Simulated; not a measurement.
**Zn started in the widest void in zincblende AlAs, 65 atoms, charge +2**

How high is the barrier for this jump? The start is relaxed, a band joins it to the far end, and PBEsol and HSE06 are the levels used.

Program: unnamed code, PAW, plane waves. These are calculated values, not measurements.

### Step 1. The starting cell

65 atoms (32 Al, 32 As, 1 Zn); a = 11.348 Å, b = 11.348 Å, c = 11.348 Å, α = 90.00°, β = 90.00°, γ = 90.00°. All atoms were shaken off their sites by about 0.02 Å along each axis. Defect site 1: (0.375, 0.375, 0.375).

Steps to follow: (2) PBEsol relaxation at the single k point (¼, ¼, ¼), on 1 × NVIDIA GB200 with 8 threads of Arm Neoverse-V2; (3) HSE06 single point at the single k point (¼, ¼, ¼), on 1 × NVIDIA GB200 with 8 threads of Arm Neoverse-V2; (4) PBEsol band at the single k point (¼, ¼, ¼), on 1 × NVIDIA GB200 with 8 threads of Arm Neoverse-V2; (5) HSE06 single point at the single k point (¼, ¼, ¼), on 1 × NVIDIA GB200 with 8 threads of Arm Neoverse-V2.

### Step 2. Relaxation of the positions (PBEsol)

in.yaml

```yaml
crystal:
  lattice:
    - [11.348197, 0.000000, 0.000000]
    - [0.000000, 11.348197, 0.000000]
    - [0.000000, 0.000000, 11.348197]
  atoms:
    - { symbol: Al, position: [0.995795, 0.003115, 0.994828] }
    - { symbol: Al, position: [0.002429, 0.000008, 0.499219] }
    - { symbol: Al, position: [0.998091, 0.498233, 0.001422] }
    - { symbol: Al, position: [0.000200, 0.503202, 0.499946] }
    - { symbol: Al, position: [0.501191, 0.999595, 0.999596] }
    - { symbol: Al, position: [0.498083, 0.996073, 0.501761] }
    - { symbol: Al, position: [0.496569, 0.499759, 0.998777] }
    - { symbol: Al, position: [0.500137, 0.498492, 0.500180] }
    - { symbol: Al, position: [0.251097, 0.253457, 0.001784] }
    - { symbol: Al, position: [0.250600, 0.247374, 0.498590] }
    - { symbol: Al, position: [0.254895, 0.751593, 0.999289] }
    - { symbol: Al, position: [0.250822, 0.750951, 0.497773] }
    - { symbol: Al, position: [0.753016, 0.252725, 0.999656] }
    - { symbol: Al, position: [0.748392, 0.247376, 0.503432] }
    - { symbol: Al, position: [0.749321, 0.747324, 0.998788] }
    - { symbol: Al, position: [0.749098, 0.751285, 0.501709] }
    - { symbol: Al, position: [0.250105, 0.001231, 0.252012] }
    - { symbol: Al, position: [0.248549, 0.998653, 0.753485] }
    - { symbol: Al, position: [0.251234, 0.501981, 0.250482] }
    - { symbol: Al, position: [0.247412, 0.496816, 0.748960] }
    - { symbol: Al, position: [0.750777, 0.000469, 0.250984] }
    - { symbol: Al, position: [0.754198, 0.002536, 0.750563] }
    - { symbol: Al, position: [0.752501, 0.501074, 0.247403] }
    - { symbol: Al, position: [0.751968, 0.499265, 0.749396] }
    - { symbol: Al, position: [0.000304, 0.252356, 0.250947] }
    - { symbol: Al, position: [0.997745, 0.250809, 0.749246] }
    - { symbol: Al, position: [0.997910, 0.749084, 0.250813] }
    - { symbol: Al, position: [0.995231, 0.755392, 0.750001] }
    - { symbol: Al, position: [0.500615, 0.250977, 0.250573] }
    - { symbol: Al, position: [0.501702, 0.249909, 0.750212] }
    - { symbol: Al, position: [0.498108, 0.749648, 0.252573] }
    - { symbol: Al, position: [0.498956, 0.752922, 0.749344] }
    - { symbol: As, position: [0.125627, 0.125943, 0.124115] }
    - { symbol: As, position: [0.125699, 0.125987, 0.623130] }
    - { symbol: As, position: [0.123312, 0.623339, 0.124883] }
    - { symbol: As, position: [0.124892, 0.626877, 0.625280] }
    - { symbol: As, position: [0.625983, 0.124227, 0.123900] }
    - { symbol: As, position: [0.624199, 0.124462, 0.626819] }
    - { symbol: As, position: [0.625204, 0.624574, 0.124548] }
    - { symbol: As, position: [0.628587, 0.626914, 0.622806] }
    - { symbol: As, position: [0.372937, 0.377782, 0.124279] }
    - { symbol: As, position: [0.377615, 0.379024, 0.630787] }
    - { symbol: As, position: [0.376126, 0.875780, 0.124486] }
    - { symbol: As, position: [0.373214, 0.876102, 0.626622] }
    - { symbol: As, position: [0.873908, 0.375829, 0.126888] }
    - { symbol: As, position: [0.872703, 0.374864, 0.624869] }
    - { symbol: As, position: [0.873996, 0.873446, 0.122947] }
    - { symbol: As, position: [0.875710, 0.872833, 0.623609] }
    - { symbol: As, position: [0.371291, 0.127024, 0.373675] }
    - { symbol: As, position: [0.375065, 0.121851, 0.875326] }
    - { symbol: As, position: [0.378511, 0.625222, 0.374673] }
    - { symbol: As, position: [0.375334, 0.621788, 0.876127] }
    - { symbol: As, position: [0.874579, 0.125570, 0.371193] }
    - { symbol: As, position: [0.876446, 0.125883, 0.873159] }
    - { symbol: As, position: [0.874461, 0.625647, 0.372760] }
    - { symbol: As, position: [0.878119, 0.622482, 0.874515] }
    - { symbol: As, position: [0.126067, 0.376864, 0.377594] }
    - { symbol: As, position: [0.126897, 0.377129, 0.876155] }
    - { symbol: As, position: [0.123237, 0.874700, 0.377763] }
    - { symbol: As, position: [0.126194, 0.878150, 0.876860] }
    - { symbol: As, position: [0.622656, 0.372663, 0.372742] }
    - { symbol: As, position: [0.624257, 0.376794, 0.873782] }
    - { symbol: As, position: [0.625034, 0.874623, 0.376979] }
    - { symbol: As, position: [0.621925, 0.874281, 0.872966] }
    - { symbol: Zn, position: [0.372622, 0.375443, 0.374467] }
  symmetry: { detect: false }
kpoints:
  mp_grid: { grid: [1, 1, 1], shift: [0.25, 0.25, 0.25] }
hamiltonian:
  xc: pbesol
total_charge: 2
scf:
  occupations: { method: fermi_dirac, width: 0.01 }
relax:
  f_tol: 0.03
  max_steps: 80
  escape_saddle: false
  adjacent_minimum: "off"
output:
  forces: true
  eigenvalues: true
  populations: true
  charged_corrections: { epsilon: 10.1 }
```

Launch:

```bash
dft run in.yaml --threads 8 --pin off --max-ram 118750MiB --runs-dir r --events-out ev --progress --plain --backend cuda --devices 0, --max-vram 170GiB
```

Only the run's report was kept, not its log:

```csv
item,value
plane waves,28425
k points,1
bands,358
electrons,586
SCF iterations of the last step,7
free energy (eV),-174123.3061
E at zero smearing (eV),-174123.3061
Fermi energy (eV),6.645
largest force (eV/Å),0.004 on atom 65
monopole term (eV),0.713
```

It took 5.8 s on 1 × NVIDIA GB200 with 8 threads of Arm Neoverse-V2, shared host; peak host memory 2 GiB.

The walk:

```csv
accepted step,energy change (eV),largest force component (eV/Å),SCF cycles
1,0.000,1.462,7
2,-1.181,0.346,6
3,-1.257,0.080,6
4,-1.260,0.031,7
5,-1.262,0.004,7
```

Largest shifts, less the median shift:

```csv
atom,shift (Å),dx,dy,dz
Al8,0.230,0.123,0.148,0.125
Al19,0.172,-0.114,0.078,-0.104
Al29,0.169,0.086,-0.103,-0.103
Al10,0.166,-0.106,-0.063,0.111
As40,0.148,0.049,0.076,0.118
As34,0.126,-0.072,-0.068,0.078
As35,0.111,-0.046,0.081,-0.061
As42,0.101,-0.022,-0.031,-0.094
```

The shell about the placed atom Zn65 (Å):

```csv
atom,before (Å),after (Å),own shift (Å)
Al8,2.466,2.633,0.226
Al19,2.437,2.637,0.173
Al10,2.452,2.639,0.166
Al29,2.466,2.641,0.171
As51,2.835,2.782,0.045
As42,2.910,2.784,0.105
As61,2.838,2.786,0.051
As57,2.798,2.830,0.047
```

Top filled level 6.169 eV, lowest empty level 7.114 eV: 0.94 eV apart at the single k point (¼, ¼, ¼).

### Step 3. HSE06 on the final geometry

in.yaml

```yaml
crystal:
  lattice:
    - [11.348197, 0.000000, 0.000000]
    - [0.000000, 11.348197, 0.000000]
    - [0.000000, 0.000000, 11.348197]
  atoms:
    - { symbol: Al, position: [0.998801, 0.999235, 0.998868] }
    - { symbol: Al, position: [0.998025, 0.998445, 0.497941] }
    - { symbol: Al, position: [0.998008, 0.498271, 0.998102] }
    - { symbol: Al, position: [0.000573, 0.501465, 0.501109] }
    - { symbol: Al, position: [0.497855, 0.998450, 0.998133] }
    - { symbol: Al, position: [0.501046, 0.000985, 0.501096] }
    - { symbol: Al, position: [0.501046, 0.501464, 0.000624] }
    - { symbol: Al, position: [0.510926, 0.511274, 0.510983] }
    - { symbol: Al, position: [0.247722, 0.248130, 0.999773] }
    - { symbol: Al, position: [0.241181, 0.241551, 0.508188] }
    - { symbol: Al, position: [0.250715, 0.751686, 0.997996] }
    - { symbol: Al, position: [0.248365, 0.749802, 0.501665] }
    - { symbol: Al, position: [0.751227, 0.251151, 0.998025] }
    - { symbol: Al, position: [0.749404, 0.248810, 0.501629] }
    - { symbol: Al, position: [0.750300, 0.750720, 0.999741] }
    - { symbol: Al, position: [0.752614, 0.753047, 0.498507] }
    - { symbol: Al, position: [0.247731, 0.000124, 0.247799] }
    - { symbol: Al, position: [0.250737, 0.998382, 0.751299] }
    - { symbol: Al, position: [0.241132, 0.508584, 0.241148] }
    - { symbol: Al, position: [0.248388, 0.501995, 0.749460] }
    - { symbol: Al, position: [0.751222, 0.998404, 0.250788] }
    - { symbol: Al, position: [0.750299, 0.000097, 0.750359] }
    - { symbol: Al, position: [0.749404, 0.501973, 0.248471] }
    - { symbol: Al, position: [0.752617, 0.498895, 0.752667] }
    - { symbol: Al, position: [0.999706, 0.248097, 0.247758] }
    - { symbol: Al, position: [0.997953, 0.251177, 0.751343] }
    - { symbol: Al, position: [0.997938, 0.751718, 0.250824] }
    - { symbol: Al, position: [0.999655, 0.750720, 0.750370] }
    - { symbol: Al, position: [0.508081, 0.241662, 0.241321] }
    - { symbol: Al, position: [0.501585, 0.248774, 0.749464] }
    - { symbol: Al, position: [0.501590, 0.749795, 0.248413] }
    - { symbol: Al, position: [0.498441, 0.753071, 0.752715] }
    - { symbol: As, position: [0.123610, 0.123998, 0.123656] }
    - { symbol: As, position: [0.119240, 0.119685, 0.629774] }
    - { symbol: As, position: [0.119202, 0.630168, 0.119299] }
    - { symbol: As, position: [0.124184, 0.625929, 0.625598] }
    - { symbol: As, position: [0.629632, 0.119734, 0.119367] }
    - { symbol: As, position: [0.625525, 0.124615, 0.625562] }
    - { symbol: As, position: [0.625541, 0.625906, 0.124256] }
    - { symbol: As, position: [0.632865, 0.633341, 0.632961] }
    - { symbol: As, position: [0.374271, 0.374731, 0.127428] }
    - { symbol: As, position: [0.375581, 0.375999, 0.622322] }
    - { symbol: As, position: [0.374757, 0.874853, 0.126055] }
    - { symbol: As, position: [0.375105, 0.875424, 0.623834] }
    - { symbol: As, position: [0.874455, 0.375172, 0.126051] }
    - { symbol: As, position: [0.875006, 0.375530, 0.623844] }
    - { symbol: As, position: [0.874810, 0.875268, 0.124868] }
    - { symbol: As, position: [0.875561, 0.875984, 0.625651] }
    - { symbol: As, position: [0.374274, 0.127786, 0.374368] }
    - { symbol: As, position: [0.374777, 0.126388, 0.874527] }
    - { symbol: As, position: [0.375585, 0.622680, 0.375655] }
    - { symbol: As, position: [0.375097, 0.624200, 0.875074] }
    - { symbol: As, position: [0.874461, 0.126386, 0.374840] }
    - { symbol: As, position: [0.874818, 0.125229, 0.874891] }
    - { symbol: As, position: [0.875011, 0.624200, 0.375172] }
    - { symbol: As, position: [0.875567, 0.626002, 0.875641] }
    - { symbol: As, position: [0.127365, 0.374711, 0.374322] }
    - { symbol: As, position: [0.125991, 0.375202, 0.874544] }
    - { symbol: As, position: [0.125995, 0.874882, 0.374860] }
    - { symbol: As, position: [0.124790, 0.875264, 0.874867] }
    - { symbol: As, position: [0.622243, 0.376030, 0.375689] }
    - { symbol: As, position: [0.623776, 0.375530, 0.875046] }
    - { symbol: As, position: [0.623769, 0.875412, 0.375149] }
    - { symbol: As, position: [0.625589, 0.876015, 0.875662] }
    - { symbol: Zn, position: [0.376716, 0.377574, 0.377038] }
  symmetry: { detect: false }
kpoints:
  mp_grid: { grid: [1, 1, 1], shift: [0.25, 0.25, 0.25] }
hamiltonian:
  xc: hse06
total_charge: 2
scf:
  occupations: { method: fermi_dirac, width: 0.01 }
output:
  forces: true
  eigenvalues: true
  populations: true
  charged_corrections: { epsilon: 10.1 }
  eigenstates: { kpoints: [[0.25, 0.25, 0.25]], e_range: [-6.0, 6.0], localisation: true }
```

Launch:

```bash
dft run in.yaml --threads 8 --pin off --max-ram 118750MiB --runs-dir r --events-out ev --progress --plain --backend cuda --devices 0, --max-vram 170GiB
```

Standard output:

```text
Pseudopotentials: kind: paw
Functional definition: HSE06
  parameter a = 0.25
  parameter omega = 0.11/bohr
  exchange = pbe_x - a*pbe_x_sr(omega) + a*exact_x_sr(omega)
  correlation = pbe_c
Crystal: 65 atoms, lattice volume = 1461.439 Å³
Basis set: ecut = 420 eV, 28425 PW (Γ), exchange–correlation on 160×160×160 points (8 copies of the dense FFT grid, shifted against one another)
Bands: 358, of which v1, the nominal top of the filled ones, is band 293 counted from 1 (292 counted from 0)
Symmetry: 1 space group operations
k-points: 1
Non-local potential: Al, projectors of the file, l = 0: 2, l = 1: 2, l = 2: 1
Non-local potential: As, projectors of the file, l = 0: 2, l = 1: 2, l = 2: 3, l = 3: 1
Non-local potential: Zn, projectors of the file, l = 0: 2, l = 1: 2, l = 2: 3, l = 3: 1
PAW form: soft (Blöchl's): semilocal exchange-correlation on the pseudo side does not see the compensation charge
PAW frozen core: Al, regenerated for the run's functional, and the local potential with it (the file was generated under x = pbe(κ = 0.804, μ = 0.2195149727645171), c = pbe(β = 0.06672455060314922))
PAW frozen core: As, regenerated for the run's functional, and the local potential with it (the file was generated under x = pbe(κ = 0.804, μ = 0.2195149727645171), c = pbe(β = 0.06672455060314922))
PAW frozen core: Zn, regenerated for the run's functional, and the local potential with it (the file was generated under x = pbe(κ = 0.804, μ = 0.2195149727645171), c = pbe(β = 0.06672455060314922))
PAW one-centre angular grid: Al, 110 points (default); XC on 64 Gauss nodes
PAW one-centre angular grid: As, 590 points (default); XC on 64 Gauss nodes
PAW one-centre angular grid: Zn, 590 points (default); XC on 64 Gauss nodes
Initial density: superposition of atomic densities (neutral atoms scaled as one to the charged cell's electrons: chi_scale 0, normalization atom), corrected by the library's trained network
Initial wavefunctions: pseudopotential atomic-orbital guess
Functional: x = pbe(κ = 0.804, μ = 0.2195149727645171), c = pbe(β = 0.06672455060314922), warm-up for x = pbe(κ = 0.804, μ = 0.2195149727645171) + 0.25 (exact − pbe) at short range (hse, ω = 0.20786987370883472 Å⁻¹), c = pbe(β = 0.06672455060314922); HSE06 as pw.x's `hse` composes it (authors' and Libxc's form: `xc: wpbeh`)
SCF iter   1: F=—  HF=-175959.019924 eV  |F-HF|=—  |Δ(HF+E_count)|=         —  Δρ=7.52e-3  dr2=9.83e-1  ethr=1.77e-3  ⟨swp⟩=15.0  Hψ=1599  notcnv=0
preconditioner: auto → none  [insulator: Δε(μ)=1.167 eV  Ē_g=8.501 eV  σ=0.010 eV  W_gap=1.00  n_scr=304 (ndim 8)  ℏωp=15.8 eV  f_vac=0.005  D(μ)=0.00/eV (n_scr^D=0)]
iter 2 solved again at ethr=1.58e-5 eV; its pass at ethr=1.68e-4 eV (dr2=9.26e-2 eV) is discarded
SCF iter   2: F=—  HF=-175958.670737 eV  |F-HF|=—  |Δ(HF+E_count)|=   3.49e-1  Δρ=2.71e-3  dr2=8.40e-2  ethr=1.58e-5  ⟨swp⟩=13.0  Hψ=2151  notcnv=0  defer=8
[... 5 lines left out ...]
SCF 1 stopped early in 6 iterations: F = -175958.629343 eV  dr2 = 1.87e-5
Initial density: handed on by an earlier stage of this run
Initial wavefunctions: those handed on with the density
Functional: x = pbe(κ = 0.804, μ = 0.2195149727645171) + 0.25 (exact − pbe) at short range (hse, ω = 0.20786987370883472 Å⁻¹), c = pbe(β = 0.06672455060314922); HSE06 as pw.x's `hse` composes it (authors' and Libxc's form: `xc: wpbeh`)
[... 1 line left out ...]
Frozen-core exchange: fock
[... 10 lines left out ...]
SCF 2 stopped early in 9 iterations: F = -176013.689898 eV  dr2 = 1.28e-5
  Residual-converged pass: ⟨swp⟩=4.0  Hψ=1042  notcnv=0  max |occ|·‖R‖ = 5.2e-6 eV (tolerance 6.7e-6 eV)  dr2=1.17e-5  dr2_onsite=1.39e-6  max |Δocc| = 0.0e0
hybrid outer 1: dexx = +1.775e-1 eV, tail = 8.02e-4 eV
[... 5 lines left out ...]
SCF iter   5: F=—  HF=-176013.695057 eV  |F-HF|=—  |Δ(HF+E_count)|=   9.73e-6  Δρ=5.28e-6  dr2=4.59e-7  ethr=1.05e-10  ⟨swp⟩=7.0  Hψ=1323  notcnv=0  defer=7
SCF iter   6: F=—  HF=-176013.695057 eV  |F-HF|=—  |Δ(HF+E_count)|=   1.01e-7  Δρ=1.99e-6  dr2=9.14e-8  ethr=7.22e-11  ⟨swp⟩=5.0  Hψ=701  notcnv=0  defer=2
[... 52 lines left out ...]
  atom  22  Al     0.00461829    -0.00869146     0.00521895
  atom  23  Al     0.01312412     0.00936426    -0.00961958
  atom  24  Al     0.00190240     0.02314975     0.00269102
  atom  25  Al    -0.01113066    -0.00660768    -0.00656802
  atom  26  Al    -0.00105089    -0.00948421     0.00249902
  atom  27  Al    -0.00123273     0.00251563    -0.00969625
  atom  28  Al    -0.00824183     0.00469263     0.00486780
  atom  29  Al     0.06567901    -0.07224338    -0.07204070
  atom  30  Al     0.00870091    -0.00836966     0.01222793
  atom  31  Al     0.00904146     0.01237764    -0.00822744
  atom  32  Al     0.02359611     0.00202377     0.00203903
  atom  33  As     0.01164726     0.01075406     0.01110635
  atom  34  As     0.04415403     0.04539393    -0.03254692
  atom  35  As     0.04444730    -0.03259493     0.04427353
  atom  36  As     0.01112876    -0.00987071    -0.00986874
  atom  37  As    -0.03177842     0.04471419     0.04429911
  atom  38  As    -0.00996207     0.01042642    -0.00944394
  atom  39  As    -0.01035873    -0.00925310     0.01099429
  atom  40  As    -0.06020866    -0.06135953    -0.06088339
  atom  41  As     0.00674847     0.00636069    -0.01744867
  atom  42  As     0.00137032     0.00015017     0.01751178
  atom  43  As    -0.00151745     0.00227781    -0.00520379
  atom  44  As    -0.00415484    -0.00044343     0.00390487
  atom  45  As     0.00099753    -0.00156987    -0.00414155
  atom  46  As    -0.00044530    -0.00414566     0.00310165
  atom  47  As    -0.00133438    -0.00067222     0.00996620
  atom  48  As    -0.00355560    -0.00317764    -0.01846186
  atom  49  As     0.00732669    -0.01707479     0.00638076
  atom  50  As    -0.00202630    -0.00438016     0.00169154
  atom  51  As     0.00081686     0.01528467     0.00064563
  atom  52  As    -0.00388808     0.00379245    -0.00070824
  atom  53  As     0.00123041    -0.00352625    -0.00188772
  atom  54  As    -0.00170129     0.01003064    -0.00026025
  atom  55  As    -0.00098331     0.00353424    -0.00402731
  atom  56  As    -0.00389127    -0.01833112    -0.00361346
  atom  57  As    -0.01684427     0.00610572     0.00721068
  atom  58  As    -0.00454867    -0.00159173     0.00092991
  atom  59  As    -0.00518847     0.00188374    -0.00191672
  atom  60  As     0.01016127    -0.00129144    -0.00050644
  atom  61  As     0.01835956     0.00045803     0.00005518
  atom  62  As     0.00353921    -0.00426885     0.00001835
  atom  63  As     0.00349317     0.00020142    -0.00411480
  atom  64  As    -0.01860050    -0.00377977    -0.00387094
  atom  65  Zn     0.00687576     0.00224308     0.00440830
  max |Σ_I F_I| component: 1.24e-4 eV/Å
--- Charged-cell corrections in eV (Makov–Payne, q = +2.000 e, ε = 10.100) ---
  F (periodic)     = -176013.695057  (uncorrected; the corrections below are reported, never added to it)
  E_corr1          = +0.712916  (monopole, q²α_M/2εL)
  F Makov-Payne    = -176012.982141  (F + E_corr1; no measured alignment; for a localised charge, not one spread in a band: unchecked)
--- Band table (eV) ---
[... 1 line left out ...]
--- Löwdin populations: 65 sites ---
  site symbol       q [e]
     0     Al      2.5484
     1     Al      2.5499
     2     Al      2.5499
     3     Al      2.5526
     4     Al      2.5499
     5     Al      2.5526
     6     Al      2.5526
     7     Al      2.6962
     8     Al      2.5536
     9     Al      2.6942
    10     Al      2.5526
    11     Al      2.5529
    12     Al      2.5526
    13     Al      2.5529
    14     Al      2.5493
    15     Al      2.5515
    16     Al      2.5536
    17     Al      2.5526
    18     Al      2.6943
    19     Al      2.5529
    20     Al      2.5526
    21     Al      2.5493
    22     Al      2.5529
    23     Al      2.5515
    24     Al      2.5536
    25     Al      2.5526
    26     Al      2.5526
    27     Al      2.5493
    28     Al      2.6942
    29     Al      2.5529
    30     Al      2.5529
    31     Al      2.5515
    32     As     15.3513
    33     As     15.3311
    34     As     15.3311
    35     As     15.3510
    36     As     15.3311
    37     As     15.3510
    38     As     15.3510
    39     As     15.3261
    40     As     15.3855
    41     As     15.3915
    42     As     15.3469
    43     As     15.3468
    44     As     15.3469
    45     As     15.3468
    46     As     15.3512
    47     As     15.3499
    48     As     15.3853
    49     As     15.3468
    50     As     15.3917
    51     As     15.3468
    52     As     15.3469
    53     As     15.3512
    54     As     15.3468
    55     As     15.3499
    56     As     15.3858
    57     As     15.3469
    58     As     15.3469
    59     As     15.3512
    60     As     15.3912
    61     As     15.3468
    62     As     15.3468
    63     As     15.3499
    64     Zn     10.5646
  spilling = 0.003217 (of n_electrons = 586.000000)
```

Run time: 24 s. Hardware: 1 × NVIDIA GB200 with 8 threads of Arm Neoverse-V2, shared host; peak host memory 4.4 GiB.

Top filled level 5.799 eV, lowest empty level 7.478 eV: 1.68 eV apart at the single k point (¼, ¼, ¼).

The states next to the gap (eigenstates.tsv), from the top filled level:

```csv
level (eV),spin,filling,atoms sharing it,main element,its share,largest atom
-0.34,both,2.00,46.5,As,0.71,–
-0.34,both,2.00,46.5,As,0.71,–
-0.32,both,2.00,46.3,As,0.71,–
0.00,both,2.00,52.0,As,0.73,–
0.00,both,2.00,52.0,As,0.73,–
1.68,both,0.00,14.3,As,0.39,Zn65 (0.23)
```

On these atoms HSE06 leaves forces up to 0.12 eV/Å (on Al19), as they were relaxed at another level of theory (and may have been on other k points).

[end of part 1 of 2]
